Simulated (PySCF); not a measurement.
# C7H7ClO: runs on many settings

Aim: see how C7H7ClO (`C#C[C@@]1(Cl)[C@H]2C[C@]1(O)C2`) answers to the choice of functional, basis, grid and SCF options.

Computed with PySCF 2.14.0, with density-fitted response routines of our own, on a single molecule in the gas phase. Atoms are numbered from 0 throughout.

### Step 1. Starting geometry

16 atoms, charge 0, multiplicity 1; geometry from: GFN2-xTB.

Bonds of the start (Å): C0–C1 1.20, C1–C2 1.43, C2–Cl3 1.80, C2–C4 1.54, C4–C5 1.54, C5–C6 1.54, C6–O7 1.37, C6–C8 1.55, C6–C2 1.56, C8–C4 1.54, C0–H9 1.05, C4–H10 1.08, C5–H11 1.09, C5–H12 1.09, O7–H13 0.96, C8–H14 1.09, C8–H15 1.09.

### Step 2. Shielding tensors: PBE0/pcSseg-1

What the job is given:

```
{"job": {"kind": "nmr", "xc": "PBE0", "basis": "pcSseg-1", "pop": false, "scf": {"guess": "sap", "conv": 1e-06}}, "charge": 0, "multiplicity": 1}
C      3.016543    -0.177520    -0.332983
C      1.840431    -0.074655    -0.537630
C      0.449925     0.092850    -0.845315
Cl     0.360321     0.840339    -2.482980
C     -0.542839    -1.047832    -0.535140
C     -0.341823    -0.694550     0.952079
C     -0.526105     0.653600     0.233159
O     -0.491001     1.883020     0.831520
C     -1.679422    -0.010992    -0.555387
H      4.041568    -0.280131    -0.135469
H     -0.538084    -2.031014    -0.984581
H     -1.145022    -0.979868     1.624449
H      0.632758    -0.891191     1.390168
H     -0.578894     2.568940     0.158668
H     -1.939388     0.419741    -1.517895
H     -2.566567    -0.261792     0.019736
```

Level: GIAO PBE0/pcSseg-1 NMR shielding, non-relativistic, gas phase.

On the command line:

```sh
OMP_NUM_THREADS=1 python probes_run.py task.json out
```

This one command runs all jobs of the session in turn.

The log of the run:

```text
final grid: 139016 points
cycle   1  E = -694.0629597774  dE =  9.640e+01  |g| = 1.176e+01  |ddm| = 7.617e+01
cycle   2  E = -431.1498147664  dE =  2.629e+02  |g| = 2.610e+01  |ddm| = 8.051e+01
cycle   3  E = -734.6791525656  dE = -3.035e+02  |g| = 1.391e+01  |ddm| = 2.711e+01
cycle   4  E = -777.2302958621  dE = -4.255e+01  |g| = 7.069e+00  |ddm| = 2.185e+01
cycle   5  E = -777.7744386324  dE = -5.441e-01  |g| = 8.961e+00  |ddm| = 5.524e+01
cycle   6  E = -804.6472057993  dE = -2.687e+01  |g| = 1.987e+00  |ddm| = 5.138e+01
cycle   7  E = -805.0547695779  dE = -4.076e-01  |g| = 1.554e+00  |ddm| = 4.161e+00
cycle   8  E = -805.5545822183  dE = -4.998e-01  |g| = 5.156e-01  |ddm| = 2.296e+00
cycle   9  E = -805.5980574163  dE = -4.348e-02  |g| = 2.714e-01  |ddm| = 5.695e-01
cycle  10  E = -805.6172811772  dE = -1.922e-02  |g| = 5.048e-02  |ddm| = 3.043e-01
cycle  11  E = -805.6178339686  dE = -5.528e-04  |g| = 2.541e-02  |ddm| = 9.835e-02
cycle  12  E = -805.6179734648  dE = -1.395e-04  |g| = 6.481e-03  |ddm| = 3.052e-02
cycle  13  E = -805.6179821466  dE = -8.682e-06  |g| = 1.449e-03  |ddm| = 7.596e-03
cycle  14  E = -805.6179825329  dE = -3.863e-07  |g| = 4.812e-04  |ddm| = 2.151e-03
converged SCF energy = -805.6179825329

GIAO shielding tensors (ppm)
atom      isotropic    diamagn.    paramagn.     s11        s22        s33       span
  0 C      103.290     259.165    -155.875     39.014     41.886    228.971    189.957
  1 C      101.595     248.616    -147.021     -4.599      7.729    301.656    306.255
  2 C      106.718     246.858    -140.141     86.577    105.583    127.993     41.415
  3 Cl     757.184    1145.614    -388.429    553.502    640.760   1077.292    523.791
  4 C      152.182     247.348     -95.166    141.702    145.597    169.247     27.545
  5 C      138.988     247.519    -108.532    131.712    134.574    150.677     18.965
  6 C      110.807     236.555    -125.748     88.415     94.031    149.976     61.561
  7 O      265.116     384.253    -119.137    239.076    249.412    306.859     67.784
  8 C      135.035     254.474    -119.438    127.546    137.732    139.827     12.281
  9 H       29.468      34.169      -4.701     24.561     24.668     39.175     14.614
 10 H       29.199      30.480      -1.281     25.109     25.952     36.537     11.427
 11 H       29.811      29.741       0.070     25.520     27.702     36.212     10.692
 12 H       29.167      28.815       0.352     23.447     29.238     34.815     11.368
 13 H       29.358      29.822      -0.463     20.410     27.201     40.464     20.055
 14 H       29.007      30.907      -1.899     22.961     30.626     33.435     10.474
 15 H       30.124      30.991      -0.867     26.112     27.873     36.387     10.275
```

Run time: 1.7 min. Hardware: 1 thread of Intel Xeon at 2.50GHz, shared host; peak memory 0.81 GiB.

The references, computed at this level on geometries of the same kind, shield at (ppm): 1H TMS 31.72, 13C TMS 186.9, 17O H2O 336.1, 35Cl HCl 950. Their shielding less the atom's gives the shift. The references are single molecules in the gas phase, so shifts against H2O, NH3, PH3, H3PO4 or CFCl3 are not on the usual liquid scales and can be off by tens of ppm.

```tsv
atoms	environment	σ (ppm)	δ (ppm)	δ scaled to CDCl3
C1	alkyne carbon	101.6	85.3	81.4
C0	terminal alkyne carbon	103.3	83.6	79.7
C2	propargylic fully substituted sp3 carbon bonded to Cl	106.7	80.2	76.4
C6	fully substituted sp3 carbon bonded to O	110.8	76.1	72.4
C8	sp3 CH2 in a ring	135.0	51.9	48.7
C5	sp3 CH2 in a ring	139.0	47.9	44.9
C4	sp3 CH in a ring	152.2	34.7	32.0
H14	hydrogen on an sp3 CH2 in a ring	29.01	2.71	2.66
H12	hydrogen on an sp3 CH2 in a ring	29.17	2.55	2.51
H10	hydrogen on an sp3 CH in a ring	29.20	2.52	2.48
H13	hydrogen on an alcohol oxygen	29.36	2.36	–
H9	hydrogen on a terminal alkyne carbon	29.47	2.25	2.23
H11	hydrogen on an sp3 CH2 in a ring	29.81	1.91	1.90
H15	hydrogen on an sp3 CH2 in a ring	30.12	1.59	1.61
Cl3	chlorine bonded to C	757	193	–
O7	alcohol oxygen	265.1	71.0	–
```

The scaled column applies a straight-line fit of computed shieldings to shifts measured in CDCl3, with any fitted terms for Cl, Br or S neighbours (root-mean-square error 0.16 ppm for H, 1.9 ppm for C).

Ring of atoms C2, C4, C5, C6: NICS(0) -17.7, NICS(1) -19.9, NICS(1)zz -17.7 ppm (means of both faces; NICS(1) differs between them: -33.6 and -6.2).

The two faces differ (NICS(1)zz -27.0 and -8.4 ppm).

In rings of three or four atoms NICS is ruled by the nearby σ bonds, so it says little on aromaticity.

Ring of atoms C2, C4, C6, C8: NICS(0) -16.8, NICS(1) -20.1, NICS(1)zz -18.4 ppm (means of both faces; NICS(1) differs between them: -34.1 and -6.0).

The two faces differ (NICS(1)zz -28.2 and -8.6 ppm).

In rings of three or four atoms NICS is ruled by the nearby σ bonds, so it says little on aromaticity.

### Step 3. TDDFT and polarisability: PBE0/ANO-RCC-VDZP

Same as in step 2 but for these lines:

```diff
@@ -1,2 +1,2 @@
-{"job": {"kind": "nmr", "xc": "PBE0", "basis": "pcSseg-1", "pop": false, "scf": {"guess": "sap", "conv": 1e-06}}, "charge": 0, "multiplicity": 1}
+{"job": {"kind": "uv", "xc": "PBE0", "basis": "ANO-RCC-VDZP", "nstates": 6, "ntriplets": 5, "tda": false}, "charge": 0, "multiplicity": 1}
 C      3.016543    -0.177520    -0.332983
```

With the program's defaults for keys left out, this is: TDDFT PBE0/ANO-RCC-VDZP, vertical, gas phase, core orbitals frozen in the response.

The log of the run:

```text
coarse grid: 14656 points
cycle   1  E = -805.3148113221  dE =  1.776e+00  |g| = 6.805e-01  |ddm| = 5.731e+00
cycle   2  E = -805.2257532925  dE =  8.906e-02  |g| = 9.737e-01  |ddm| = 1.281e+00
cycle   3  E = -805.4093025604  dE = -1.835e-01  |g| = 1.677e-01  |ddm| = 8.527e-01
cycle   4  E = -805.4149411550  dE = -5.639e-03  |g| = 7.790e-02  |ddm| = 2.266e-01
cycle   5  E = -805.4162732031  dE = -1.332e-03  |g| = 2.680e-02  |ddm| = 8.659e-02
cycle   6  E = -805.4164398294  dE = -1.666e-04  |g| = 5.064e-03  |ddm| = 2.669e-02
cycle   7  E = -805.4164458221  dE = -5.993e-06  |g| = 1.320e-03  |ddm| = 6.480e-03
final grid: 139016 points
cycle   8  E = -805.4136994561  dE = -4.291e-05  |g| = 9.629e-03  |ddm| = 5.126e-02
cycle   9  E = -805.4136731842  dE =  2.627e-05  |g| = 1.462e-02  |ddm| = 2.254e-02
cycle  10  E = -805.4137206260  dE = -4.744e-05  |g| = 1.909e-03  |ddm| = 1.455e-02
cycle  11  E = -805.4137213765  dE = -7.505e-07  |g| = 6.932e-04  |ddm| = 2.128e-03
cycle  12  E = -805.4137214898  dE = -1.133e-07  |g| = 1.852e-04  |ddm| = 7.820e-04
cycle  13  E = -805.4137214977  dE = -7.906e-09  |g| = 4.326e-05  |ddm| = 1.846e-04
cycle  14  E = -805.4137214981  dE = -4.038e-10  |g| = 1.186e-05  |ddm| = 5.700e-05
converged SCF energy = -805.4137214981

Static polarisability (au): isotropic 83.510, principal 65.999 84.582 99.951

Singlet excitations
state   eV       nm        f      main configurations
  1   5.9235    209.3   0.00041   H->L 0.91
  2   6.4315    192.8   0.01957   H-1->L 0.69, H->L+2 0.14
  3   6.6925    185.3   0.00061   H-1->L+2 0.54, H-1->L+3 0.25
  4   6.9333    178.8   0.00306   H-2->L 0.43, H-3->L 0.36
  5   6.9880    177.4   0.01575   H->L+1 0.81
  6   7.1251    174.0   0.03316   H-3->L 0.34, H-2->L 0.20, H-4->L 0.19

Triplet excitations (Tamm-Dancoff, eV): 5.0586 5.4646 5.5751 6.1159 6.4632
```

Run time: 93 s. Hardware: 1 thread of Intel Xeon at 2.50GHz, shared host; peak memory 0.83 GiB.

Frontier orbitals and where they lie:

```tsv
orbital	eV	atoms
HOMO−3	-8.60	Cl3 52 %, O7 8 %, C6 8 %
HOMO−2	-8.55	O7 22 %, C1 18 %, C0 16 %
HOMO−1	-7.88	C0 35 %, C1 29 %, Cl3 25 %
HOMO	-7.57	C0 25 %, C1 18 %, O7 13 %
LUMO	0.02	Cl3 33 %, C2 21 %, C0 17 %
LUMO+1	0.50	H13 32 %, H15 11 %, H14 9 %
LUMO+2	0.69	H10 18 %, C0 18 %, C1 13 %
```

With each of the 6 states as a Gaussian band of 0.4 eV half-width at 1/e, the curve within the window shown has maxima at 176 nm (ε 2,100) L/(mol cm). Beyond the last state computed it falls off for lack of states. The curve at chosen wavelengths:

nm, ε (L/mol/cm) and a bar:
```
      167        988 ##############
      170       1543 ######################
      172       1854 ##########################
      175       2102 ##############################
      177       2099 ##############################
      180       1903 ###########################
      183       1615 #######################
      185       1438 #####################
      188       1231 ##################
      190       1126 ################
      193        986 ##############
      196        835 ############
      198        723 ##########
      201        548 ########
      203        438 ######
      206        294 ####
      209        186 ###
      211        133 ##
      214         78 #
      216         54 #
      219         30 
      222         17 
      224         12 
      227          7 
      229          5 
      232          3
```

Ground-state properties from the same run:

```tsv
property	computed
dipole moment (D)	1.26
polarisability (Å³)	12.37
HOMO–LUMO gap (eV)	7.59
−ε(HOMO) (eV)	7.57
```

### Step 4. NMR shieldings: PBE0/pcSseg-1

Same as in step 3 but for these lines:

```diff
@@ -1,2 +1,2 @@
-{"job": {"kind": "uv", "xc": "PBE0", "basis": "ANO-RCC-VDZP", "nstates": 6, "ntriplets": 5, "tda": false}, "charge": 0, "multiplicity": 1}
+{"job": {"kind": "nmr", "xc": "PBE0", "basis": "pcSseg-1", "pop": false, "scf": {"aux": "def2-qzvpp-jkfit", "level_shift": 0.2}}, "charge": 0, "multiplicity": 1}
 C      3.016543    -0.177520    -0.332983
```

Level: GIAO PBE0/pcSseg-1 NMR shielding, non-relativistic, gas phase.

The log of the run:

```text
final grid: 139016 points
cycle   1  E = -805.4952297217  dE =  1.772e+00  |g| = 7.426e-01  |ddm| = 3.972e+00
cycle   2  E = -805.5039412468  dE = -8.712e-03  |g| = 7.906e-01  |ddm| = 1.576e+00
cycle   3  E = -805.6145226628  dE = -1.106e-01  |g| = 1.224e-01  |ddm| = 5.966e-01
cycle   4  E = -805.6176301130  dE = -3.107e-03  |g| = 4.039e-02  |ddm| = 1.741e-01
cycle   5  E = -805.6179923930  dE = -3.623e-04  |g| = 9.862e-03  |ddm| = 5.046e-02
cycle   6  E = -805.6180150037  dE = -2.261e-05  |g| = 3.745e-03  |ddm| = 1.466e-02
cycle   7  E = -805.6180175791  dE = -2.575e-06  |g| = 1.373e-03  |ddm| = 5.247e-03
cycle   8  E = -805.6180180900  dE = -5.109e-07  |g| = 3.204e-04  |ddm| = 2.116e-03
cycle   9  E = -805.6180181318  dE = -4.178e-08  |g| = 8.079e-05  |ddm| = 7.971e-04
cycle  10  E = -805.6180181366  dE = -4.833e-09  |g| = 4.205e-05  |ddm| = 3.168e-04
cycle  11  E = -805.6180181376  dE = -9.913e-10  |g| = 1.448e-05  |ddm| = 1.242e-04
level shift removed, Fock matrix diagonalised once more
converged SCF energy = -805.6180181376

GIAO shielding tensors (ppm)
atom      isotropic    diamagn.    paramagn.     s11        s22        s33       span
  0 C      103.294     259.167    -155.872     39.018     41.901    228.964    189.945
  1 C      101.596     248.612    -147.016     -4.604      7.732    301.660    306.264
  2 C      106.675     246.863    -140.187     86.545    105.545    127.936     41.391
  3 Cl     756.919    1145.613    -388.695    553.051    640.408   1077.297    524.247
  4 C      152.171     247.348     -95.177    141.691    145.578    169.245     27.553
  5 C      138.958     247.525    -108.567    131.677    134.544    150.654     18.977
  6 C      110.797     236.556    -125.759     88.421     94.039    149.932     61.511
  7 O      265.084     384.257    -119.172    239.024    249.380    306.849     67.825
  8 C      135.072     254.469    -119.397    127.563    137.780    139.874     12.311
  9 H       29.468      34.170      -4.701     24.561     24.668     39.176     14.615
 10 H       29.198      30.478      -1.281     25.108     25.953     36.533     11.425
 11 H       29.810      29.740       0.069     25.518     27.704     36.207     10.689
 12 H       29.168      28.815       0.354     23.450     29.238     34.816     11.366
 13 H       29.358      29.821      -0.463     20.410     27.202     40.463     20.053
 14 H       29.008      30.906      -1.898     22.958     30.623     33.444     10.486
 15 H       30.124      30.990      -0.866     26.108     27.872     36.392     10.285
```

It took 81 s on 1 thread of Intel Xeon at 2.50GHz, shared host; peak memory 0.86 GiB.

In short: δ C1 85.3, C0 83.6, C2 80.2, C6 76.1, H14 2.71, H12 2.55 ppm.

(Part 1 of 2 ends here.)
